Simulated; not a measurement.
Predict the output of the script below (Python API).

The script, `brna.py`:
```python
"""Static correlation in BrNa: natural occupations of an active space."""

import warnings

import dft as az


def main() -> None:
    warnings.simplefilter("ignore", az.DeckWarning)

    geometry = (
        az.Crystal.molecule()
        .atom("Na", (1.1339, -0.428, 0.5656))
        .atom("Br", (-1.1045, 0.3678, -0.5616))
    )

    setup = geometry.calculation()
    setup = setup.basis(gaussian="def2-SVP")
    setup = setup.correlation(active_electrons=6, active_orbitals=6)
    for method in [None, "sc_nevpt2"]:
        report = (setup if method is None else setup.correlation(method)).run(threads=1, backend="cpu").report
        space = report["configurations"]
        state = space["states"][0]
        print(method or "casscf", f"total {report['free_energy_ev'] / 27.211386246:.6f} Ha, active-space state {state['energy']['hartree']:.6f} Ha, mean field {report['reference_energy_ev'] / 27.211386246:.6f} Ha")
        print("  determinants", state["n_determinants"], " natural occupations", [round(n, 3) for n in space["natural_occupations"]])


if __name__ == "__main__":
    main()
```

`python brna.py` gives:
```text
casscf total -2734.017107 Ha, active-space state -2734.017107 Ha, mean field -2733.977015 Ha
  determinants 400  natural occupations [1.989, 1.989, 1.978, 0.015, 0.014, 0.014]
sc_nevpt2 total -2734.212387 Ha, active-space state -2734.017080 Ha, mean field -2733.977015 Ha
  determinants 112  natural occupations [1.989, 1.989, 1.978, 0.015, 0.014, 0.014]
```

Reading the output:
- Total energies depend on the basis set; only differences at equal settings carry meaning.
- The geometry is a force-field or estimated start, not a minimum of this method, and the basis set is short of its limit. The active space starts as a window about the frontier orbitals and is then optimised, not chosen by chemistry.
- Run time: 4.4 s on 1 thread of Intel(R) Xeon(R) Platinum 8375C CPU @ 2.90GHz (Ice Lake), on a shared host, peak memory 0.17 GiB.

(Lines on the test bed's own set-up are left out of the output.)
